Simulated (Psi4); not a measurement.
**MP2/def2-SVP (core potential) run of SnGeH6 (SMILES [GeH3][SnH3])**

What is the energy change on altering one bond length of SnGeH6 at MP2/def2-SVP (core potential)? 

The calculation is run with Psi4 1.11.

3 further runs of the same task are left out: 3 set aside as unsound or not needed. Runs told in other sessions of the task aren't counted.

**1. The structure to begin with**

The species is SnGeH6 (8 atoms), meant as a singlet with charge 0. As SMILES, `[GeH3][SnH3]`. Geometry: relaxed at PBE0-D4/def2-TZVP.

Bond lengths: Ge1–Sn2 2.595 Å, Ge1–H3 1.538 Å, Ge1–H4 1.538 Å, Ge1–H5 1.538 Å, Sn2–H6 1.707 Å, Sn2–H7 1.707 Å, Sn2–H8 1.707 Å. Some angles: Ge1–Sn2–H6 110.4°, Ge1–Sn2–H7 110.5°, Ge1–Sn2–H8 110.4°, Sn2–Ge1–H3 110.4°, Sn2–Ge1–H4 110.4°, Sn2–Ge1–H5 110.4°, H6–Sn2–H7 108.5°, H6–Sn2–H8 108.5°, H7–Sn2–H8 108.5°, H3–Ge1–H4 108.5°.

**2. The energy at MP2/def2-SVP (core potential)**

Contents of input.dat:

```
memory 2.2 GB

molecule system {
  Ge    -0.754100     0.285800    -1.041300
  Sn     0.751500    -0.290300     0.992300
  H     -1.830800     1.307300    -0.639500
  H     -1.453400    -0.978600    -1.567000
  H      0.087500     0.886500    -2.179300
  H     -0.187600    -0.932800     2.265200
  H      1.931000    -1.444200     0.553800
  H      1.547900     1.109100     1.560100
  units angstrom
  symmetry c1
}

set globals {
  basis           def2-SVP
  puream          true
  e_convergence   1e-09
  d_convergence   1e-08
  scf_type        pk
  num_frozen_docc 13
  mp2_type        conv
}

e, wfn = energy("mp2", return_wfn=True)
print_variables()
```

On the command line:

```
psi4 -n 1 input.dat output.dat
```

output.dat:

```text
[...]
    !!!  WARNING: ECP capability is in beta. Please check occupations closely.  !!!
[...]
  Running in c1 symmetry.
[...]
  Nuclear repulsion =  223.743526757569867
[...]
  Multiplicity = 1
[...]
  Nalpha       = 30
  Nbeta        = 30
[...]
    Number of basis functions: 88
[...]
   @RHF iter   1: -2290.67599112954940   -4.34601e+00   2.43058e-02 DIIS/ADIIS
[...]
   @RHF iter  11: -2291.91582458538232   -9.09495e-13   2.34935e-09 DIIS
[...]
    Orbital Energies [Eh]
    ---------------------
    Doubly Occupied:
       1A   -405.199516     2A    -52.127699     3A    -46.229022
       4A    -46.228533     5A    -46.228533     6A     -7.183423
       7A     -5.863149     8A     -5.161538     9A     -5.161001
      10A     -5.161001    11A     -4.052122    12A     -4.051689
      13A     -4.051688    14A     -1.634729    15A     -1.634728
      16A     -1.633715    17A     -1.631213    18A     -1.631213
      19A     -1.320500    20A     -1.320499    21A     -1.318478
      22A     -1.314293    23A     -1.314292    24A     -0.741439
      25A     -0.650858    26A     -0.479151    27A     -0.479143
      28A     -0.441491    29A     -0.441478    30A     -0.377909
[...]
  @RHF Final Energy: -2291.91582458538232
   => Energetics <=
    Nuclear Repulsion Energy =            223.7435267575698674
    One-Electron Energy =               -3721.1906156400773398
    Two-Electron Energy =                1205.5312642971252899
    Total Energy =                      -2291.9158245853823246
[...]
 Multipole Moments:
 ------------------------------------------------------------------------------------
     Multipole            Electronic (a.u.)      Nuclear  (a.u.)        Total (a.u.)
 ------------------------------------------------------------------------------------
 L = 1.  Multiply by 2.5417464519 to convert [e a0] to [Debye]
 Dipole X            :         33.7051852          -33.7272120           -0.0220269
 Dipole Y            :        -12.8968428           12.9052945            0.0084517
 Dipole Z            :         45.5220036          -45.5524116           -0.0304080
 Magnitude           :                                                    0.0384871
[...]
	SCS-MP2 Total Energy (a.u.)        : -2292.27244330186841
	SOS-MP2 Total Energy (a.u.)        : -2292.24270421141046
	SCSN-MP2 Total Energy (a.u.)       : -2292.07284698299827
[...]
	SOS-PI-MP2 Total Energy (a.u.)     : -2292.29718414908166
[...]
	MP2 Total Energy (a.u.)            : -2292.27744154511174
[...]
```

Wall time 5.4 s (1 thread of Intel Xeon Platinum 8488C (Sapphire Rapids), shared host); peak memory 0.44 GiB.

**3. The distorted shape at the same level**

Contents of geh6sn.xyz:

```xyz
8
GeH6Sn
Ge    -1.006600     0.105576    -0.699873
Sn     0.499000    -0.470524     1.333727
H     -2.083300     1.127076    -0.298073
H     -1.705900    -1.158824    -1.225573
H      0.087500     0.886500    -2.179300
H     -0.440100    -1.113024     2.606627
H      1.678500    -1.624424     0.895227
H      1.295400     0.928876     1.901527
```

Contents of job.py:

```python
import psi4

psi4.set_memory('2200 MB')
psi4.set_num_threads(1)
psi4.set_output_file('output.dat', False)

with open('geh6sn.xyz') as f:
    atoms = ''.join(f.readlines()[2:])
geom = psi4.geometry('0 1\n' + atoms + 'symmetry c1\nno_reorient\nno_com')

options = {'basis': 'def2-SVP', 'reference': 'rhf', 'puream': True, 'e_convergence': 1e-09, 'd_convergence': 1e-08, 'scf_type': 'pk', 'num_frozen_docc': 13, 'mp2_type': 'conv'}
psi4.set_options(options)

e, wfn = psi4.energy('mp2', return_wfn=True)
print('E =', round(e, 9))
```

On the command line:

```
python job.py
```

output.dat:

```text
[...]
    !!!  WARNING: ECP capability is in beta. Please check occupations closely.  !!!
[...]
  Running in c1 symmetry.
[...]
  Nuclear repulsion =  220.817860951868454
[...]
  Multiplicity = 1
[...]
  Nalpha       = 30
  Nbeta        = 30
[...]
    Number of basis functions: 88
[...]
   @RHF iter   1: -2290.54508915480710   -4.45910e+00   2.44636e-02 DIIS/ADIIS
[...]
   @RHF iter  11: -2291.87597815840809   -2.72848e-12   3.26022e-09 DIIS
[...]
    Orbital Energies [Eh]
    ---------------------
    Doubly Occupied:
       1A   -405.219159     2A    -52.145974     3A    -46.247567
       4A    -46.246944     5A    -46.246591     6A     -7.201047
       7A     -5.869283     8A     -5.179192     9A     -5.178378
      10A     -5.178082    11A     -4.058480    12A     -4.057743
      13A     -4.057707    14A     -1.651986    15A     -1.651749
      16A     -1.651065    17A     -1.648868    18A     -1.648173
      19A     -1.326547    20A     -1.326515    21A     -1.324901
      22A     -1.320468    23A     -1.320338    24A     -0.732752
      25A     -0.649710    26A     -0.486867    27A     -0.455222
      28A     -0.445905    29A     -0.418646    30A     -0.377008
[...]
  @RHF Final Energy: -2291.87597815840809
   => Energetics <=
    Nuclear Repulsion Energy =            220.8178609518684539
    One-Electron Energy =               -3714.7419385790435626
    Two-Electron Energy =                1202.0480994687668499
    Total Energy =                      -2291.8759781584080883
[...]
 Multipole Moments:
 ------------------------------------------------------------------------------------
     Multipole            Electronic (a.u.)      Nuclear  (a.u.)        Total (a.u.)
 ------------------------------------------------------------------------------------
 L = 1.  Multiply by 2.5417464519 to convert [e a0] to [Debye]
 Dipole X            :         42.1650739          -42.3319439           -0.1668700
 Dipole Y            :         14.8287672          -14.9797003           -0.1509331
 Dipole Z            :        -16.0358342           16.3395037            0.3036695
 Magnitude           :                                                    0.3779439
[...]
	SCS-MP2 Total Energy (a.u.)        : -2292.23326077733191
	SOS-MP2 Total Energy (a.u.)        : -2292.20391178749333
	SCSN-MP2 Total Energy (a.u.)       : -2292.03094082475627
[...]
	SOS-PI-MP2 Total Energy (a.u.)     : -2292.25856739234086
[...]
	MP2 Total Energy (a.u.)            : -2292.23730315216153
[...]
```

On the terminal:

```text
E = -2292.237303152
```

Run time: 5.4 s. Hardware: 1 thread of Intel Xeon Platinum 8488C (Sapphire Rapids), shared host; peak memory 0.44 GiB.

**4. What came out**

At MP2/def2-SVP (core potential), 13 core orbitals frozen:

| quantity | value |
| --- | --- |
| first shape: total energy | -2292.27744 Eh |
| first shape: HOMO energy (Hartree–Fock orbitals) | -10.28 eV |
| first shape: LUMO energy (Hartree–Fock orbitals) | 3.28 eV |
| first shape: HOMO–LUMO gap (Hartree–Fock orbitals) | 13.56 eV |
| first shape: correlation energy (13 core orbitals frozen) | -361.6 mEh |
| distorted shape: total energy | -2292.23730 Eh |
| distorted shape: HOMO energy (Hartree–Fock orbitals) | -10.26 eV |
| distorted shape: LUMO energy (Hartree–Fock orbitals) | 2.26 eV |
| distorted shape: HOMO–LUMO gap (Hartree–Fock orbitals) | 12.52 eV |
| distorted shape: correlation energy (13 core orbitals frozen) | -361.3 mEh |
| energy change with the Ge1–H5 bond stretched from 1.538 to 1.999 Å | 1.092 eV |

**Reading.** With the Ge1–H5 bond stretched from 1.538 to 1.999 Å the energy rises by 1.09 eV (25 kcal/mol). The first shape isn't relaxed at this level, so the change isn't measured from a minimum.
